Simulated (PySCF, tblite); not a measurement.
# C₃H₇Br: changes of charge

What do calculations give for the changes of charge of C₃H₇Br (`CCCBr`)?

Programs: tblite 0.8.0 and PySCF 2.14.0, with routines of our own; each step states its level. All values are computed. Atoms count from 0.

1 further run of the same task is left out (for a known fault of the program).

## Step 1: The system as given

11 atoms, charge 0, multiplicity 1; geometry from: start built from the parent or by distance geometry.

## Step 2: Optimising the geometry with GFN2-xTB

The job: settings as JSON, then the geometry in Å.

```
{"job": {"kind": "relax", "xc": "GFN2-xTB", "basis": "xTB"}, "charge": 0, "multiplicity": 1}
C     -1.233100     0.352600     0.039800
C     -0.091400    -0.530600    -0.361100
C      1.249200    -0.128800     0.307200
Br     1.941100     1.503200    -0.547600
H     -1.376100     0.395100     1.143400
H     -2.188800    -0.032100    -0.394100
H     -1.113900     1.385300    -0.335200
H      0.023500    -0.562800    -1.425000
H     -0.307300    -1.565300    -0.010400
H      1.118000     0.082300     1.377900
H      1.989600    -0.893600     0.153200
```

Command:

```console
OMP_NUM_THREADS=1 python redox_run.py task.json out
```

The driver reads the jobs from task.json and runs them one after another.

The program printed:

```text
step      E/eV     max force
  0    -382.95963    1.747
  1    -383.02847    0.303
  2    -383.03360    0.188
  3    -383.03728    0.101
  4    -383.03812    0.083
  5    -383.03895    0.065
  6    -383.03945    0.073
  7    -383.04008    0.067
  8    -383.04062    0.072
  9    -383.04123    0.073
 10    -383.04183    0.071
 11    -383.04241    0.069
 12    -383.04292    0.066
 13    -383.04339    0.058
 14    -383.04384    0.067
 15    -383.04425    0.059
 16    -383.04461    0.053
 17    -383.04494    0.051
 18    -383.04522    0.046
 19    -383.04545    0.043
 20    -383.04564    0.032
 21    -383.04580    0.040
 22    -383.04595    0.036
 23    -383.04609    0.039
 24    -383.04623    0.032
 25    -383.04636    0.037
 26    -383.04650    0.034
 27    -383.04661    0.029
 28    -383.04670    0.026
 29    -383.04680    0.036
 30    -383.04692    0.047
 31    -383.04704    0.037
 32    -383.04711    0.021
 33    -383.04714    0.014
 34    -383.04717    0.017
 35    -383.04720    0.016
 36    -383.04721    0.012
 37    -383.04722    0.007
```

Step by step: (not every step is listed)

```
step  energy from step 0 (eV)  largest force (eV/Å)
   0                   0.0000                1.7467
   1                  -0.0688                0.3032
   2                  -0.0740                0.1876
   3                  -0.0777                0.1013
   4                  -0.0785                0.0833
   5                  -0.0793                0.0645
   6                  -0.0798                0.0728
   7                  -0.0804                0.0671
   8                  -0.0810                0.0722
  10                  -0.0822                0.0711
  12                  -0.0833                0.0661
  14                  -0.0842                0.0666
  16                  -0.0850                0.0527
  18                  -0.0856                0.0457
  20                  -0.0860                0.0323
  22                  -0.0863                0.0358
  24                  -0.0866                0.0319
  26                  -0.0869                0.0342
  28                  -0.0871                0.0262
  30                  -0.0873                0.0465
  32                  -0.0875                0.0210
  33                  -0.0875                0.0138
  34                  -0.0875                0.0171
  35                  -0.0876                0.0157
  36                  -0.0876                0.0116
  37                  -0.0876                0.0073
```

Distances of close pairs at the start and the end, largest changes first:

```
  bond  before (Å)  after (Å)  change (Å)
 C1–C2       1.551      1.518      -0.033
 C0–H5       1.118      1.087      -0.031
 C0–H4       1.114      1.089      -0.025
 C0–C1       1.498      1.523      +0.025
 C1–H7       1.071      1.092      +0.022
 C1–H8       1.114      1.094      -0.020
 C0–H6       1.105      1.088      -0.017
C2–H10       1.076      1.089      +0.014
```

The next job starts from the end point, and lists it.

## Step 3: Infrared spectrum with GFN2-xTB

The job: settings as JSON, then the geometry in Å.

```
{"job": {"kind": "ir", "xc": "GFN2-xTB", "basis": "xTB"}, "charge": 0, "multiplicity": 1}
C     -1.239159     0.368371     0.031900
C     -0.094491    -0.570567    -0.325385
C      1.224575    -0.133765     0.284625
Br     1.851070     1.553236    -0.484819
H     -1.381193     0.408070     1.110387
H     -2.164441     0.027442    -0.425451
H     -1.032128     1.374356    -0.327103
H      0.008556    -0.628972    -1.411393
H     -0.311957    -1.576739     0.044664
H      1.133419     0.041117     1.356128
H      2.016597    -0.857209     0.094520
```

The program printed:

```text
mode    cm-1     km/mol
  1     116.6      1.67
  2     200.2      0.96
  3     272.1      1.66
  4     399.9      4.69
  5     555.2     21.77
  6     813.1      7.46
  7     867.4      1.23
  8     936.2      6.80
  9    1063.7      0.06
 10    1070.7      3.06
 11    1117.3      1.84
 12    1199.0      0.70
 13    1238.7     11.94
 14    1269.5     40.13
 15    1340.4      0.76
 16    1420.6     12.43
 17    1437.8      4.27
 18    1478.1      4.00
 19    1498.3      4.03
 20    1501.8      6.29
 21    2960.2     25.01
 22    2982.4      6.43
 23    2996.5     12.59
 24    2997.5     15.47
 25    3029.8     31.73
 26    3038.1     39.28
 27    3047.9     19.84
ZPE 244.332  H(298)-E 260.971  G(298)-E 166.598 kJ/mol  S 316.53 J/(mol K)
```

The strongest bands and the atoms that carry them (share of the mass-weighted mode):

```
cm⁻¹  km/mol                                atoms
 555    21.8                    C2 67 %, Br3 11 %
1270    40.1  H9 30 %, H8 22 %, H10 17 %, H7 13 %
2960    25.0                              H8 85 %
2996    12.6                             H10 86 %
2998    15.5                     H9 73 %, H7 12 %
3030    31.7                              H4 89 %
3038    39.3                              H6 86 %
3048    19.8                              H5 87 %
```

## Step 4: Relaxing the molecule at PBE0-D3(BJ)/def2-SVP

Settings changed since step 3:

```diff
@@ -1,2 +1,2 @@
-{"job": {"kind": "ir", "xc": "GFN2-xTB", "basis": "xTB"}, "charge": 0, "multiplicity": 1}
+{"job": {"xc": "PBE0", "basis": "def2-SVP", "d3": "d3bj", "grid": 1, "kind": "geom"}, "charge": 0, "multiplicity": 1}
 C     -1.239159     0.368371     0.031900
```

The program printed:

```text
step   0  E = -2691.85842298  max force = 0.013483
step   1  E = -2691.85932811  max force = 0.002197
step   2  E = -2691.85934468  max force = 0.000112
step   3  E = -2691.85934428  max force = 0.000048
optimisation converged
```

Run time: 16 s. Hardware: 1 thread of Arm Neoverse V1, shared host.

Along the way:

```
step  energy from step 0 (eV)  largest force component (eV/Å)
   0                   0.0000                          0.6933
   1                  -0.0246                          0.1130
   2                  -0.0251                          0.0058
   3                  -0.0251                          0.0025
```

Distances of close pairs at the start and the end, largest changes first:

```
  bond  before (Å)  after (Å)  change (Å)
 C0–H4       1.089      1.102      +0.013
 C0–H5       1.087      1.100      +0.013
 C0–H6       1.088      1.100      +0.012
 C1–H8       1.094      1.105      +0.011
 C1–H7       1.092      1.103      +0.010
 C2–H9       1.090      1.099      +0.009
C2–H10       1.089      1.097      +0.008
C2–Br3       1.957      1.952      -0.005
```

The next job starts from the end point, and lists it.

```
                         at the end point                 value
  point group (found at 0.08 Å tolerance)                    C1
rotational constants (GHz, main isotopes)  11.114, 2.270, 2.019
                        dipole moment (D)                  2.00
```

## Step 5: Harmonic vibrations (C₃H₇Br): PBE0-D3(BJ)/def2-SVP

The job: settings as JSON, then the geometry in Å.

```
{"job": {"xc": "PBE0", "basis": "def2-SVP", "d3": "d3bj", "grid": 2, "kind": "hessian"}, "charge": 0, "multiplicity": 1}
C     -1.250078     0.383498     0.015903
C     -0.098161    -0.546067    -0.324578
C      1.230853    -0.154333     0.284806
Br     1.899560     1.550699    -0.389992
H     -1.405665     0.445038     1.104967
H     -2.188444     0.032193    -0.437810
H     -1.055929     1.402206    -0.352054
H      0.018022    -0.628837    -1.417826
H     -0.319401    -1.566432     0.038190
H      1.164329    -0.033156     1.375005
H      2.017190    -0.884800     0.056618
```

The program printed:

```text
coarse grid: 40176 points
cycle   1  E = -2691.8396293169  dE = -9.496e-01  |g| = 2.605e-01  |ddm| = 3.105e+00
cycle   2  E = -2691.8405196202  dE = -8.903e-04  |g| = 2.646e-01  |ddm| = 5.953e-01
cycle   3  E = -2691.8591443256  dE = -1.862e-02  |g| = 3.007e-02  |ddm| = 2.765e-01
cycle   4  E = -2691.8593223447  dE = -1.780e-04  |g| = 9.198e-03  |ddm| = 3.565e-02
cycle   5  E = -2691.8593385694  dE = -1.622e-05  |g| = 4.523e-03  |ddm| = 1.232e-02
cycle   6  E = -2691.8593440846  dE = -5.515e-06  |g| = 8.904e-04  |ddm| = 5.694e-03
final grid: 84304 points
cycle   7  E = -2691.8593397136  dE =  8.747e-08  |g| = 1.108e-03  |ddm| = 2.595e-03
cycle   8  E = -2691.8593394296  dE =  2.840e-07  |g| = 1.528e-03  |ddm| = 2.976e-03
cycle   9  E = -2691.8593400108  dE = -5.811e-07  |g| = 1.092e-04  |ddm| = 1.675e-03
cycle  10  E = -2691.8593400134  dE = -2.687e-09  |g| = 1.241e-05  |ddm| = 1.079e-04
cycle  11  E = -2691.8593400135  dE = -5.275e-11  |g| = 1.898e-06  |ddm| = 1.389e-05
converged SCF energy = -2691.8593400135

mode    cm-1
  1     133.7
  2     206.1
  3     287.1
  4     406.2
  5     589.7
  6     780.5
  7     854.5
  8     910.6
  9    1046.6
 10    1055.8
 11    1116.3
 12    1220.7
 13    1253.1
 14    1304.0
 15    1366.7
 16    1405.6
 17    1447.5
 18    1450.9
 19    1469.3
 20    1478.4
 21    3050.1
 22    3057.6
 23    3104.5
 24    3115.2
 25    3150.9
 26    3162.9
 27    3187.8
ZPE 248.896  H(298)-E 265.354  G(298)-E 171.404 kJ/mol  S 315.11 J/(mol K)
```

Wall time 2.5 min (1 thread of Arm Neoverse V1, shared host); peak memory 1.7 GiB.

Zero-point energy 248.90 kJ/mol (xTB gave 244.33).

## Step 6: Single point (C3H7Br): wB97X-D3(BJ)/ma-def2-TZVP

Geometry: PBE0-D3(BJ)/def2-SVP.

Settings changed since step 5:

```diff
@@ -1,2 +1,2 @@
-{"job": {"xc": "PBE0", "basis": "def2-SVP", "d3": "d3bj", "grid": 2, "kind": "hessian"}, "charge": 0, "multiplicity": 1}
+{"job": {"kind": "sp", "xc": "wB97X", "basis": "ma-def2-TZVP", "d3": "d3bj", "grid": 2}, "charge": 0, "multiplicity": 1}
 C     -1.250078     0.383498     0.015903
```

The program printed:

```text
coarse grid: 40176 points
cycle   1  E = -2692.6999982694  dE = -7.672e-01  |g| = 3.501e-01  |ddm| = 2.216e+00
cycle   2  E = -2692.7154795404  dE = -1.548e-02  |g| = 2.400e-01  |ddm| = 4.598e-01
cycle   3  E = -2692.7272530793  dE = -1.177e-02  |g| = 4.506e-02  |ddm| = 1.775e-01
cycle   4  E = -2692.7277462077  dE = -4.931e-04  |g| = 1.620e-02  |ddm| = 4.195e-02
cycle   5  E = -2692.7278090095  dE = -6.280e-05  |g| = 3.243e-03  |ddm| = 2.242e-02
cycle   6  E = -2692.7278134319  dE = -4.422e-06  |g| = 1.195e-03  |ddm| = 7.406e-03
final grid: 84304 points
cycle   7  E = -2692.7278019135  dE = -5.180e-07  |g| = 8.819e-04  |ddm| = 4.018e-03
cycle   8  E = -2692.7278020132  dE = -9.970e-08  |g| = 7.626e-04  |ddm| = 1.394e-03
cycle   9  E = -2692.7278020978  dE = -8.458e-08  |g| = 7.629e-05  |ddm| = 5.825e-04
cycle  10  E = -2692.7278021035  dE = -5.697e-09  |g| = 4.736e-05  |ddm| = 4.414e-04
converged SCF energy = -2692.7278021035
```

Run time: 14 s. Hardware: 1 thread of Arm Neoverse V1, shared host; peak memory 0.77 GiB.

Orbitals, density, ELF and potential are computed afterwards from the orbital file.

Frontier orbitals at wB97X/ma-def2-TZVP, with the share of their density that lies nearest to each atom:

```
orbital  energy (eV)                                                  lies on
   HOMO       -10.27                                                 Br3 85 %
   LUMO         1.17  H8, H9, H10 about 17 % each; H4, H5, H7 about 11 % each
```

ELF in a plane through or near 6 of the atoms.

Values, 10 rows by 14 columns:
```
0.00 0.00 0.00 0.00 0.00 0.00 0.00 0.00 0.00 0.00 0.00 0.00 0.00 0.00
0.00 0.00 0.03 0.24 0.45 0.48 0.26 0.01 0.00 0.00 0.00 0.00 0.00 0.00
0.00 0.02 0.47 0.83 0.88 0.89 0.78 0.05 0.08 0.31 0.02 0.00 0.00 0.00
0.00 0.06 0.65 0.85 0.48 0.55 0.58 0.03 0.93 0.93 0.22 0.00 0.00 0.00
0.00 0.01 0.11 0.28 0.64 0.81 0.29 0.15 0.73 0.61 0.41 0.20 0.01 0.00
0.00 0.00 0.11 0.91 0.97 0.29 0.95 0.30 0.88 0.81 1.00 0.97 0.06 0.00
0.00 0.00 0.44 0.99 0.98 0.34 0.52 0.94 0.52 0.11 0.83 0.63 0.00 0.00
0.00 0.00 0.00 0.24 0.11 0.01 0.78 0.99 0.88 0.01 0.00 0.00 0.00 0.00
0.00 0.00 0.00 0.00 0.00 0.00 0.08 0.43 0.12 0.00 0.00 0.00 0.00 0.00
0.00 0.00 0.00 0.00 0.00 0.00 0.00 0.00 0.00 0.00 0.00 0.00 0.00 0.00
```
The map spans 9.6 Å across and 8.5 Å up, centred on the molecule. Atoms in the plane (x, y in Å): C0 (1.3, 0.3), C1 (0.1, -0.6), C2 (-1.3, 0.0), H5 (2.2, -0.2), H8 (0.2, -1.6), H10 (-2.1, -0.7).

log10 of the density (e/Å³) in the same plane.

Values, 10 rows by 14 columns:
```
-4.0 -4.0 -3.6 -3.2 -2.9 -2.9 -3.2 -3.7 -4.0 -4.0 -4.0 -4.0 -4.0 -4.0
-3.9 -3.3 -2.6 -1.9 -1.6 -1.6 -2.0 -2.6 -3.3 -3.6 -4.0 -4.0 -4.0 -4.0
-3.4 -2.7 -1.7 -0.9 -0.4 -0.4 -1.1 -1.9 -2.0 -2.1 -2.7 -3.5 -4.0 -4.0
-3.4 -2.5 -1.4 -0.4  0.2  0.0 -0.7 -1.4 -0.6 -0.7 -1.6 -2.6 -3.6 -4.0
-3.7 -2.7 -1.8 -0.9 -0.2  0.0 -0.6 -0.8  0.1  0.1 -0.8 -1.8 -2.9 -4.0
-4.0 -3.3 -2.0 -0.7  0.2  0.4  0.2  0.4  0.1  0.1  0.0 -1.2 -2.6 -3.8
-4.0 -3.4 -2.2 -1.0 -0.4 -0.7 -0.3  0.2 -0.5 -1.2 -1.3 -2.0 -3.0 -4.0
-4.0 -4.0 -3.1 -2.3 -2.1 -2.0 -1.1 -0.5 -1.2 -2.2 -2.8 -3.3 -4.0 -4.0
-4.0 -4.0 -4.0 -3.8 -3.5 -3.1 -2.4 -2.1 -2.4 -3.2 -4.0 -4.0 -4.0 -4.0
-4.0 -4.0 -4.0 -4.0 -4.0 -4.0 -3.8 -3.7 -3.8 -4.0 -4.0 -4.0 -4.0 -4.0
```
The map spans 9.6 Å across and 8.5 Å up, centred on the molecule. Atoms in the plane (x, y in Å): C0 (1.3, 0.3), C1 (0.1, -0.6), C2 (-1.3, 0.0), H5 (2.2, -0.2), H8 (0.2, -1.6), H10 (-2.1, -0.7).

On the surface of density 0.002 e/bohr³ the electrostatic potential runs from -0.70 V near Br3 to 1.03 V near H10.

## Step 7: Single point (C3H7Br+ (doublet)): wB97X-D3(BJ)/ma-def2-TZVP

Geometry: PBE0-D3(BJ)/def2-SVP, that of another charge or spin state.

Settings changed since step 6:

```diff
@@ -1,2 +1,2 @@
-{"job": {"kind": "sp", "xc": "wB97X", "basis": "ma-def2-TZVP", "d3": "d3bj", "grid": 2}, "charge": 0, "multiplicity": 1}
+{"job": {"kind": "sp", "xc": "wB97X", "basis": "ma-def2-TZVP", "d3": "d3bj", "grid": 2}, "charge": 1, "multiplicity": 2}
 C     -1.250078     0.383498     0.015903
```

The program printed:

```text
final grid: 84304 points
cycle   1  E = -2692.3467294073  dE = -1.360e-10  |g| = 4.381e-06  |ddm| = 1.767e-05
converged SCF energy = -2692.3467294073
```

It took 78 s on 1 thread of Arm Neoverse V1, shared host; peak memory 0.79 GiB.

## Step 8: Geometry optimisation with GFN2-xTB

This step treats C3H7Br+ (doublet), labelled `CCC[Br+]` (the label fixes atoms and charge, not where charge and spin sit).

The job: settings as JSON, then the geometry in Å.

```
{"job": {"kind": "relax", "xc": "GFN2-xTB", "basis": "xTB"}, "charge": 1, "multiplicity": 2}
C     -1.233800     0.377400     0.010600
C     -0.108900    -0.537400    -0.347600
C      1.248300    -0.161900     0.288000
Br     1.897100     1.565300    -0.410600
H     -1.408900     0.441200     1.116300
H     -2.199400     0.030500    -0.446600
H     -1.055500     1.408000    -0.363100
H      0.029500    -0.619800    -1.412800
H     -0.310400    -1.573300     0.037000
H      1.155000    -0.035800     1.380300
H      2.010300    -0.888800     0.049700
```

The program printed:

```text
step      E/eV     max force
  0    -368.57241    1.346
  1    -368.62489    0.403
  2    -368.63519    0.252
  3    -368.64257    0.234
  4    -368.64816    0.214
  5    -368.65218    0.197
  6    -368.65520    0.150
  7    -368.65716    0.118
  8    -368.65825    0.086
  9    -368.65910    0.073
 10    -368.66001    0.097
 11    -368.66086    0.091
 12    -368.66158    0.076
 13    -368.66228    0.083
 14    -368.66323    0.106
 15    -368.66477    0.167
 16    -368.66715    0.197
 17    -368.67021    0.210
 18    -368.67330    0.241
 19    -368.67631    0.167
 20    -368.67854    0.135
 21    -368.68007    0.114
 22    -368.68212    0.163
 23    -368.68444    0.196
 24    -368.68675    0.146
 25    -368.68797    0.072
 26    -368.68859    0.078
 27    -368.68925    0.074
 28    -368.68988    0.091
 29    -368.69044    0.072
 30    -368.69094    0.073
 31    -368.69140    0.088
 32    -368.69195    0.096
 33    -368.69276    0.095
 34    -368.69365    0.095
 35    -368.69425    0.076
 36    -368.69465    0.063
 37    -368.69522    0.078
 38    -368.69594    0.087
 39    -368.69676    0.081
 40    -368.69745    0.074
 41    -368.69797    0.060
 42    -368.69841    0.064
 43    -368.69898    0.072
 44    -368.69971    0.087
 45    -368.70070    0.101
 46    -368.70188    0.097
 47    -368.70373    0.121
 48    -368.70592    0.132
 49    -368.70886    0.195
 50    -368.71099    0.205
 51    -368.71402    0.146
 52    -368.71619    0.103
 53    -368.71786    0.074
 54    -368.71831    0.072
 55    -368.71888    0.071
 56    -368.71936    0.090
 57    -368.71992    0.044
 58    -368.72029    0.036
 59    -368.72045    0.027
 60    -368.72057    0.023
 61    -368.72066    0.023
 62    -368.72070    0.013
 63    -368.72072    0.012
 64    -368.72074    0.010
 65    -368.72075    0.010
 66    -368.72076    0.009
```

Step by step: (not every step is listed)

```
step  energy from step 0 (eV)  largest force (eV/Å)
   0                   0.0000                1.3464
   1                  -0.0525                0.4033
   2                  -0.0628                0.2521
   3                  -0.0702                0.2338
   4                  -0.0758                0.2144
   5                  -0.0798                0.1975
   6                  -0.0828                0.1497
   7                  -0.0847                0.1185
   8                  -0.0858                0.0864
  13                  -0.0899                0.0826
  18                  -0.1009                0.2406
  23                  -0.1120                0.1957
  28                  -0.1175                0.0907
  33                  -0.1204                0.0953
  38                  -0.1235                0.0865
  43                  -0.1266                0.0724
  48                  -0.1335                0.1319
  53                  -0.1454                0.0739
  58                  -0.1479                0.0355
  61                  -0.1483                0.0235
  62                  -0.1483                0.0130
  63                  -0.1483                0.0121
  64                  -0.1483                0.0098
  65                  -0.1483                0.0100
  66                  -0.1483                0.0087
```

Distances of close pairs at the start and the end, largest changes first:

```
  bond  before (Å)  after (Å)  change (Å)
 C0–H5       1.123      1.087      -0.036
 C1–C2       1.545      1.512      -0.033
 C1–H7       1.077      1.104      +0.027
 C0–H4       1.121      1.096      -0.025
 C1–H8       1.123      1.100      -0.023
C2–H10       1.080      1.095      +0.015
 C0–H6       1.111      1.097      -0.014
C2–Br3       1.973      1.962      -0.011
```

The final coordinates are the input of the step that follows.

## Step 9: Infrared spectrum with GFN2-xTB

The job: settings as JSON, then the geometry in Å.

```
{"job": {"kind": "ir", "xc": "GFN2-xTB", "basis": "xTB"}, "charge": 1, "multiplicity": 2}
C     -1.216684     0.429970    -0.106064
C     -0.128659    -0.595253    -0.223781
C      1.251475    -0.182316     0.235528
Br     1.582159     1.750841     0.287637
H     -1.245932     0.869952     0.897806
H     -2.187368     0.001475    -0.341995
H     -1.038399     1.286056    -0.768278
H     -0.075315    -0.914418    -1.279307
H     -0.410377    -1.519950     0.301541
H      1.439199    -0.504861     1.269563
H      2.053025    -0.616146    -0.371348
```

The program printed:

```text
mode    cm-1     km/mol
  1      80.1      4.33
  2     199.5      2.19
  3     220.7      6.42
  4     400.9      9.16
  5     578.4     26.22
  6     675.7     36.42
  7     744.6      4.64
  8     919.6     20.34
  9     958.3      2.09
 10    1022.7      4.60
 11    1037.9      2.17
 12    1065.3      7.99
 13    1127.3     41.66
 14    1191.6      5.23
 15    1266.6     18.47
 16    1293.0     68.24
 17    1310.1    155.19
 18    1341.9    207.08
 19    1354.1     76.58
 20    1409.4      8.65
 21    2822.2     37.58
 22    2868.1     51.62
 23    2893.5     86.58
 24    2903.6     28.93
 25    2928.4     81.96
 26    2948.1     87.84
 27    3064.5     12.24
ZPE 231.036  H(298)-E 248.438  G(298)-E 151.032 kJ/mol  S 326.70 J/(mol K)
```

The strongest bands and the atoms that carry them (share of the mass-weighted mode):

```
cm⁻¹  km/mol                                atoms
1293    68.2           H5 34 %, H10 20 %, H4 15 %
1310   155.2  H9 24 %, H10 22 %, H8 12 %, H5 12 %
1342   207.1                     H8 37 %, H7 32 %
1354    76.6                     H6 37 %, H4 33 %
2868    51.6                              H9 88 %
2894    86.6                     H8 66 %, H7 13 %
2928    82.0                             H10 85 %
2948    87.8                     H4 52 %, H6 38 %
```

[end of part 1 of 2]
